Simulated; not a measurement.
**VBr3: a trial structure relaxed**

Aim: relax VBr3 from this start, AlF3 type (R-3c, No. 167), and see where it ends.

Computed with an electronic-structure code (DFT PBE, scalar-relativistic, plane waves, PAW, unless a step's input says otherwise).

1 further run of the same task is left out (it didn't finish).

## 1. The system as given

The structure is trigonal, space group R-3c (No. 167). The conventional cell has a = 7.451 Å, b = 7.451 Å, c = 18.808 Å, α = 90.00°, β = 90.00°, γ = 120.00°. Around V (site symmetry -3) lie 6 Br at 2.72 Å. Br (site symmetry 2) is surrounded by 2 V at 2.72 Å.

Structure file:

```
V Br
1.0
     3.72529    2.15079    6.26922
    -3.72529    2.15079    6.26922
     0.00000   -4.30159    6.26922
V Br
2 6
Direct
  0.50000 0.50000 0.50000
  0.00000 0.00000 0.00000
  0.17750 0.32250 0.75000
  0.75000 0.17750 0.32250
  0.32250 0.75000 0.17750
  0.82250 0.67750 0.25000
  0.25000 0.82250 0.67750
  0.67750 0.25000 0.82250
```

## 2. Probe: one point at the start

Input file input.yaml:

```yaml
crystal:
  lattice:
    - [3.7252856808, 2.1507946905, 6.2692230368]
    - [-3.7252856808, 2.1507946905, 6.2692230368]
    - [0.0, -4.3015893811, 6.2692230368]
  atoms:
    - { symbol: V, position: [0.5, 0.5, 0.5], spin: 2.0 }
    - { symbol: V, position: [0.0, 0.0, 0.0], spin: 2.0 }
    - { symbol: Br, position: [0.1775, 0.3225, 0.75] }
    - { symbol: Br, position: [0.75, 0.1775, 0.3225] }
    - { symbol: Br, position: [0.3225, 0.75, 0.1775] }
    - { symbol: Br, position: [0.8225, 0.6775, 0.25] }
    - { symbol: Br, position: [0.25, 0.8225, 0.6775] }
    - { symbol: Br, position: [0.6775, 0.25, 0.8225] }
basis:
  ecutwfc: 420
kpoints:
  mp_grid: { grid: [3, 3, 3] }
hamiltonian:
  xc: pbe
scf:
  occupations: { method: gaussian, width: 0.1 }
  lower_state_search: "off"
output:
  forces: true
  stress: true
  eigenvalues: true
  populations: true
magnetization:
  spin_polarized: true
```

On the command line:

```bash
> dft run input.yaml --threads 1 --pin off --max-ram 2560MiB --backend cpu --events-out ev --progress --plain --runs-dir out
```

Output:

```text
Warning: RAYON_NUM_THREADS=1 ignored (pool sized by the plan → 1); use --threads N
Engine: dft, aarch64-unknown-linux-gnu
Pseudopotentials: kind: paw
Pseudopotential: V, paw, valence charge 13, recommended cutoff 420 eV (normal), V.paw
Pseudopotential: Br, paw, valence charge 7, recommended cutoff 420 eV (normal), Br.paw
Functional definition: PBE
  parameter kappa = 0.804
  parameter beta = 0.06672455060314922
  exchange = pbe_x(kappa = kappa, mu = beta*pi^2/3)
  correlation = pbe_c(beta = beta)
Crystal: 8 atoms, lattice volume = 301.386 Å³
Basis set: ecut = 420 eV, 5901 PW (Γ), exchange–correlation on 108×108×108 points (8 copies of the dense FFT grid, shifted against one another)
Bands: 44, of which v1, the nominal top of the filled ones, is band 34 counted from 1 (33 counted from 0)
Symmetry: 12 space group operations
Space group: R-3c (ITA 167), of the structure as read, at distance tolerance 6.7e-5 Å
Magnetic group: BNS 167.103 (UNI 1333), of the structure as read, at distance tolerance 6.7e-5 Å
k-points: 6 of 27
Non-local potential: V, projectors of the file, l = 0: 3, l = 1: 2, l = 2: 3, l = 3: 1
Non-local potential: Br, projectors of the file, l = 0: 2, l = 1: 2, l = 2: 2
PAW form: soft (Blöchl's): semilocal exchange-correlation on the pseudo side does not see the compensation charge
PAW one-centre angular grid: V, 590 points (default); XC on 64 Gauss nodes
PAW one-centre angular grid: Br, 110 points (default); XC on 64 Gauss nodes
Initial density: superposition of atomic densities (chi_scale 0.1, normalization cell, long waves kept (reshape's long-wave potential 0.01 eV rms))
Starting moments: Σ|m| = 4 μB on 2 of 8 sites
Initial wavefunctions: pseudopotential atomic-orbital guess
Functional: x = pbe(κ = 0.804, μ = 0.2195149727645171), c = pbe(β = 0.06672455060314922)
SCF iter   1: F=—  HF=-22530.056831 eV  |F-HF|=—  |Δ(HF+E_count)|=         —  Δρ=6.64e-2 (↑6.64e-2 ↓2.61e-2)  dr2=4.33e1  dr2_m=1.32e0  M=4.942 μB ∫|m|=6.484 μB  β_m=1.00  ethr=3.10e-3  ⟨swp⟩=9.8  Hψ=2403  notcnv=0
preconditioner: auto → none  [metal: Δε(μ)=0.031 eV  Ē_g=6.137 eV  σ=0.100 eV  W_gap=0.17  n_scr=58 (ndim 8)  ℏωp=15.4 eV  f_vac=0.170  D(μ)=18.03/eV (n_scr^D=168)  sad-step TF]
SCF iter   2: F=—  HF=-22529.422332 eV  |F-HF|=—  |Δ(HF+E_count)|=   6.34e-1  Δρ=4.28e-2 (↑4.28e-2 ↓7.83e-3)  dr2=7.71e0  dr2_m=1.00e0  M=4.000 μB ∫|m|=4.606 μB  β_m=0.30  ethr=3.10e-3  ⟨swp⟩=3.2  Hψ=1282  notcnv=0  defer=17
SCF iter   3: F=—  HF=-22528.522192 eV  |F-HF|=—  |Δ(HF+E_count)|=   9.00e-1  Δρ=2.21e-2 (↑2.21e-2 ↓4.71e-3)  dr2=2.03e0  dr2_m=2.80e-1  M=4.000 μB ∫|m|=4.879 μB  β_m=0.30  ethr=3.10e-3  ⟨swp⟩=2.6  Hψ=903  notcnv=0  defer=24
SCF iter   4: F=—  HF=-22528.411307 eV  |F-HF|=—  |Δ(HF+E_count)|=   1.11e-1  Δρ=5.66e-3 (↑5.42e-3 ↓5.66e-3)  dr2=3.78e-1  dr2_m=1.32e-2  M=4.000 μB ∫|m|=5.555 μB  β_m=1.00  ethr=2.99e-3  ⟨swp⟩=2.8  Hψ=1023  notcnv=0  defer=26
SCF iter   5: F=—  HF=-22528.445578 eV  |F-HF|=—  |Δ(HF+E_count)|=   3.43e-2  Δρ=3.04e-3 (↑3.04e-3 ↓8.96e-4)  dr2=1.91e-2  dr2_m=9.67e-3  M=4.000 μB ∫|m|=5.348 μB  β_m=0.30  ethr=5.56e-4  ⟨swp⟩=2.0  Hψ=732  notcnv=0  defer=29
SCF iter   6: F=—  HF=-22528.465412 eV  |F-HF|=—  |Δ(HF+E_count)|=   1.98e-2  Δρ=2.36e-3 (↑2.36e-3 ↓6.64e-4)  dr2=1.03e-2  dr2_m=6.03e-3  M=4.000 μB ∫|m|=5.346 μB  β_m=0.30  ethr=2.81e-5  ⟨swp⟩=1.2  Hψ=546  notcnv=0  defer=29
SCF iter   7: F=—  HF=-22528.475935 eV  |F-HF|=—  |Δ(HF+E_count)|=   1.05e-2  Δρ=1.32e-3 (↑6.63e-4 ↓1.32e-3)  dr2=8.19e-3  dr2_m=1.29e-3  M=4.000 μB ∫|m|=5.399 μB  β_m=1.00  ethr=1.52e-5  ⟨swp⟩=2.2  Hψ=719  notcnv=0  defer=29
SCF iter   8: F=—  HF=-22528.483265 eV  |F-HF|=—  |Δ(HF+E_count)|=   7.33e-3  Δρ=1.27e-3 (↑1.27e-3 ↓3.14e-4)  dr2=9.19e-4  dr2_m=1.50e-3  M=4.000 μB ∫|m|=5.360 μB  β_m=0.30  ethr=1.20e-5  ⟨swp⟩=1.9  Hψ=630  notcnv=0  defer=29
SCF iter   9: F=—  HF=-22528.487217 eV  |F-HF|=—  |Δ(HF+E_count)|=   3.95e-3  Δρ=6.65e-4 (↑6.65e-4 ↓6.55e-4)  dr2=3.59e-3  dr2_m=7.00e-4  M=4.000 μB ∫|m|=5.375 μB  β_m=1.00  ethr=1.35e-6  ⟨swp⟩=2.1  Hψ=897  notcnv=0  defer=28
SCF iter  10: F=—  HF=-22528.489961 eV  |F-HF|=—  |Δ(HF+E_count)|=   2.74e-3  Δρ=9.67e-4 (↑9.67e-4 ↓1.45e-4)  dr2=8.68e-4  dr2_m=7.36e-4  M=4.000 μB ∫|m|=5.338 μB  β_m=0.30  ethr=1.35e-6  ⟨swp⟩=2.1  Hψ=832  notcnv=0  defer=28
SCF iter  11: F=—  HF=-22528.491826 eV  |F-HF|=—  |Δ(HF+E_count)|=   1.86e-3  Δρ=7.34e-4 (↑7.34e-4 ↓1.97e-4)  dr2=2.91e-4  dr2_m=5.71e-4  M=4.000 μB ∫|m|=5.333 μB  β_m=0.30  ethr=1.28e-6  ⟨swp⟩=1.5  Hψ=585  notcnv=0  defer=28
SCF iter  12: F=—  HF=-22528.493001 eV  |F-HF|=—  |Δ(HF+E_count)|=   1.18e-3  Δρ=3.76e-4 (↑3.46e-4 ↓3.76e-4)  dr2=1.31e-5  dr2_m=3.52e-4  M=4.000 μB ∫|m|=5.329 μB  β_m=0.30  ethr=4.29e-7  ⟨swp⟩=2.3  Hψ=799  notcnv=0  defer=28
SCF iter  13: F=—  HF=-22528.493755 eV  |F-HF|=—  |Δ(HF+E_count)|=   7.53e-4  Δρ=5.71e-4 (↑1.90e-4 ↓5.71e-4)  dr2=3.83e-4  dr2_m=2.22e-4  M=4.000 μB ∫|m|=5.326 μB  β_m=0.30  ethr=1.92e-8  ⟨swp⟩=2.1  Hψ=934  notcnv=0  defer=28
SCF iter  14: F=—  HF=-22528.494630 eV  |F-HF|=—  |Δ(HF+E_count)|=   8.76e-4  Δρ=7.81e-4 (↑7.81e-4 ↓1.72e-4)  dr2=3.88e-4  dr2_m=6.05e-4  M=4.000 μB ∫|m|=5.316 μB  β_m=0.30  ethr=1.92e-8  ⟨swp⟩=2.4  Hψ=927  notcnv=0  defer=28
Mixer restart at iter 14: flushing history
spin-set hold released at iteration 14 (site moments contracting): the magnetisation degrees of freedom join the quasi-Newton model from the next iteration; the mixer history was flushed
SCF iter  15: F=—  HF=-22528.495188 eV  |F-HF|=—  |Δ(HF+E_count)|=   5.58e-4  Δρ=6.53e-4 (↑6.53e-4 ↓1.83e-4)  dr2=2.94e-4  dr2_m=4.28e-4  M=4.000 μB ∫|m|=5.319 μB  β_m=0.65  ethr=1.92e-8  ⟨swp⟩=2.2  Hψ=922  notcnv=0  defer=28
SCF iter  16: F=—  HF=-22528.496884 eV  |F-HF|=—  |Δ(HF+E_count)|=   1.70e-3  Δρ=1.10e-3 (↑1.10e-3 ↓2.39e-4)  dr2=7.00e-3  dr2_m=6.41e-4  M=4.000 μB ∫|m|=5.277 μB  β_m=0.13  ethr=1.92e-8  ⟨swp⟩=3.2  Hψ=1227  notcnv=0  defer=28  recentre
SCF iter  17: F=—  HF=-22528.495806 eV  |F-HF|=—  |Δ(HF+E_count)|=   1.08e-3  Δρ=5.89e-4 (↑5.89e-4 ↓1.33e-4)  dr2=1.77e-4  dr2_m=3.35e-4  M=4.000 μB ∫|m|=5.311 μB  β_m=0.13  ethr=1.92e-8  ⟨swp⟩=3.2  Hψ=1209  notcnv=0  defer=28
SCF iter  18: F=—  HF=-22528.496661 eV  |F-HF|=—  |Δ(HF+E_count)|=   8.55e-4  Δρ=3.81e-4 (↑3.81e-4 ↓8.65e-5)  dr2=6.68e-5  dr2_m=1.30e-4  M=4.000 μB ∫|m|=5.300 μB  β_m=0.31  ethr=1.92e-8  ⟨swp⟩=2.6  Hψ=948  notcnv=0  defer=28
SCF iter  19: F=—  HF=-22528.497210 eV  |F-HF|=—  |Δ(HF+E_count)|=   5.49e-4  Δρ=4.34e-5 (↑4.34e-5 ↓1.62e-5)  dr2=1.49e-6  dr2_m=2.01e-6  M=4.000 μB ∫|m|=5.280 μB  β_m=0.65  ethr=1.92e-8  ⟨swp⟩=3.2  Hψ=1227  notcnv=0  defer=28
SCF iter  20: F=—  HF=-22528.497210 eV  |F-HF|=—  |Δ(HF+E_count)|=   3.47e-8  Δρ=1.94e-5 (↑1.94e-5 ↓7.75e-6)  dr2=2.93e-7  dr2_m=4.72e-7  M=4.000 μB ∫|m|=5.280 μB  β_m=0.83  ethr=2.19e-9  ⟨swp⟩=2.0  Hψ=872  notcnv=0  defer=28
iter 21 did not close the SCF: its close was put off for a magnetic moment that had not settled (scf_convergence_deferred on its scf_iter line)
SCF iter  21: F=-22528.497212 eV  HF=-22528.497212 eV  |F-HF|=2.10e-9  |Δ(HF+E_count)|=   1.53e-6  Δρ=6.74e-6 (↑6.74e-6 ↓1.28e-6)  dr2=4.73e-8  dr2_m=3.61e-8  M=4.000 μB ∫|m|=5.279 μB  β_m=0.78  ethr=1.47e-10  ⟨swp⟩=10.0  Hψ=2570  notcnv=0
SCF iter  22: F=-22528.497212 eV  HF=-22528.497212 eV  |F-HF|=2.04e-10  |Δ(HF+E_count)|=   1.74e-8  Δρ=1.64e-6 (↑1.64e-6 ↓3.83e-7)  dr2=3.75e-9  dr2_m=2.39e-9  M=4.000 μB ∫|m|=5.279 μB  ethr=6.95e-11  ⟨swp⟩=2.0  Hψ=1577  notcnv=0
SCF 1 converged in 22 iterations: F = -22528.497212 eV  dr2 = 3.75e-9
SCF converged after 22 iterations
Magnetization: 4.0000 μB (36.0000 up, 32.0000 down)
Absolute magnetization: 5.2760 μB (∫|ρ↑−ρ↓|, with the PAW one-centre terms)
Spin contamination: 0.2355 ħ² per cell (⟨S²⟩ above its minimum at these occupations)
Per-site moments (μB) at R_I (Å): [(2.0565294197794586, 1.1201592943389624), (2.056529419779458, 1.1201592943389624), (-0.08402264554577439, 1.1201592943389627), (-0.08402264554577443, 1.1201592943389624), (-0.08402264554577446, 1.1201592943389627), (-0.0840226455457745, 1.1201592943389624), (-0.08402264554577436, 1.1201592943389624), (-0.08402264554577453, 1.1201592943389624)]
Free energy (F): -22528.497212 eV
Harris-Foulkes:  -22528.497212 eV  (|F-HF|=2.04e-10)
Internal energy: -22528.455925 eV  (E = F + TS)
E sigma→0 (E₀):  -22528.476568 eV
Entropy (-TS):   -0.041286 eV (-5.161 meV/atom)
Fermi energy:    1.145022 eV
--- Per-component energies (eV) ---
  E_band       = -880.142108
  E_kinetic    = 1446.887170
  E_local      = -6007.281123  (includes V_loc(G=0)·N_el)
  E_nonlocal   = 335.374101
  E_hartree    = 2373.353173
  E_xc         = -1834.211586
  E_vxc        = -933.733237  (∫ρ·V_xc dr)
  E_paw        = -15708.017956  (= ΣΔE_a)
  E_vpaw       = -468.093278  (= ΣTr[D̂ρ^β])
  E_aug_tail   = 0.000559  (compensation charges beyond the density's cutoff)
  E_ewald      = -3134.560264
  E_smearing   = -0.041286  (= −TS)
  E_closure    = -0.000000  (closes the sum)
  Σ components = -22528.497212   (vs F -22528.497212, Δ=0.00e0)
--- Forces (eV/Å), atoms counted from 1 ---
  atom   1  V     -0.00000000     0.00000000     0.00000000
  atom   2  V     -0.00000000     0.00000000    -0.00000000
  atom   3  Br     0.04538004     0.00000000     0.00000000
  atom   4  Br    -0.02269002     0.03930027     0.00000000
  atom   5  Br    -0.02269002    -0.03930027    -0.00000000
  atom   6  Br    -0.04538004     0.00000000     0.00000000
  atom   7  Br     0.02269002    -0.03930027    -0.00000000
  atom   8  Br     0.02269002     0.03930027     0.00000000
  max |Σ_I F_I| component: 1.04e-17 eV/Å
--- Stress (GPa, compression-positive) ---
       -4.752903      -0.000000      -0.000000
        0.000000      -4.752903       0.000000
        0.000000       0.000000      -5.267290
  P = ⅓ Tr σ = -4.9244 GPa (-49.244 kbar)
--- Band table (eV; the first three rows and the last of 12) ---
  k-point 0 ↑: bands = ["-64.3319", "-64.3319", "-38.2208", "-38.2206", "-38.0968", "-38.0968", "-38.0966", "-38.0966", "-12.9949", "-12.5452", "-12.5424", "-12.5424", "-12.4461", "-12.4461", "-3.6664", "-2.0346", "-2.0346", "-2.0004", "-2.0004", "-1.9530", "-1.5913", "-1.5913", "-1.5820", "-0.0923", "0.1155", "0.1155", "0.2163", "0.3138", "0.3138", "0.3383", "0.4149", "0.4149", "0.5321", "0.5321", "0.6872", "1.0123", "1.0123", "1.4042", "1.6354", "1.6354", "3.4117", "3.4117", "4.3066", "6.8567"]
  k-point 1 ↑: bands = ["-64.3319", "-64.3319", "-38.2208", "-38.2207", "-38.0968", "-38.0968", "-38.0967", "-38.0966", "-12.8893", "-12.6639", "-12.5213", "-12.5205", "-12.4714", "-12.4710", "-3.2676", "-2.4489", "-1.9927", "-1.9771", "-1.9190", "-1.9050", "-1.3876", "-1.3108", "-1.2862", "-0.6525", "-0.6363", "-0.5521", "0.0665", "0.1057", "0.2113", "0.3486", "0.4642", "0.4980", "0.7916", "0.8358", "0.9779", "1.0718", "1.1290", "1.2978", "1.9007", "1.9658", "2.7765", "2.8372", "5.2317", "6.7208"]
  k-point 2 ↑: bands = ["-64.3319", "-64.3319", "-38.2208", "-38.2207", "-38.0968", "-38.0967", "-38.0967", "-38.0966", "-12.8717", "-12.6010", "-12.5536", "-12.5531", "-12.5251", "-12.4386", "-3.2701", "-2.4751", "-2.0120", "-1.8952", "-1.8487", "-1.7368", "-1.6196", "-1.0957", "-1.0907", "-0.6195", "-0.5509", "-0.4932", "-0.1772", "0.0412", "0.1672", "0.2279", "0.2470", "0.4688", "0.5267", "0.8142", "0.9574", "1.1377", "1.2109", "1.3738", "1.6484", "2.0798", "2.1328", "3.4086", "5.7443", "7.3817"]
  k-point 5 ↓: bands = ["-62.2048", "-62.2048", "-36.2855", "-36.2855", "-35.9086", "-35.9086", "-35.9084", "-35.9084", "-12.8354", "-12.8264", "-12.6514", "-12.6176", "-12.5771", "-12.5516", "-2.6922", "-2.6687", "-1.7829", "-1.7409", "-1.6967", "-1.6786", "-1.2318", "-1.0690", "-0.8839", "-0.4692", "-0.3615", "-0.3583", "-0.2695", "-0.2639", "0.0124", "0.1387", "0.1763", "0.3593", "2.7341", "2.7834", "2.8072", "2.9790", "3.1485", "3.1798", "3.3248", "3.3497", "3.6540", "3.9373", "7.2333", "7.6173"]
--- Löwdin populations: 8 sites ---
  site symbol       q [e]    m [muB]
     0      V     12.0363     2.3355
     1      V     12.0363     2.3355
     2     Br      7.2809    -0.1191
     3     Br      7.2809    -0.1191
     4     Br      7.2809    -0.1191
     5     Br      7.2809    -0.1191
     6     Br      7.2809    -0.1191
     7     Br      7.2809    -0.1191
  spilling = 0.003559 (of n_electrons = 68.000000)
```

Run time: 31 s. Hardware: 1 thread of Arm Neoverse V1, shared host; peak memory 0.63 GiB.

Site by site:

| atom | moment in the atom's sphere (μB) | Löwdin electrons |
| --- | --- | --- |
| V1 | 2.06 | 12.04 |
| V2 | 2.06 | 12.04 |
| Br3 | -0.08 | 7.28 |
| Br4 | -0.08 | 7.28 |
| Br5 | -0.08 | 7.28 |
| Br6 | -0.08 | 7.28 |
| Br7 | -0.08 | 7.28 |
| Br8 | -0.08 | 7.28 |

The Löwdin counts miss 0.24 of the 68 electrons, which the atomic orbitals do not span, so they are no charges.

Read-out: pressure -4.9 GPa, largest force 0.05 eV/Å, gap on this mesh none (metal). Stress or forces are large, so a loose relaxation on a coarse mesh comes first.

[end of part 1 of 3]
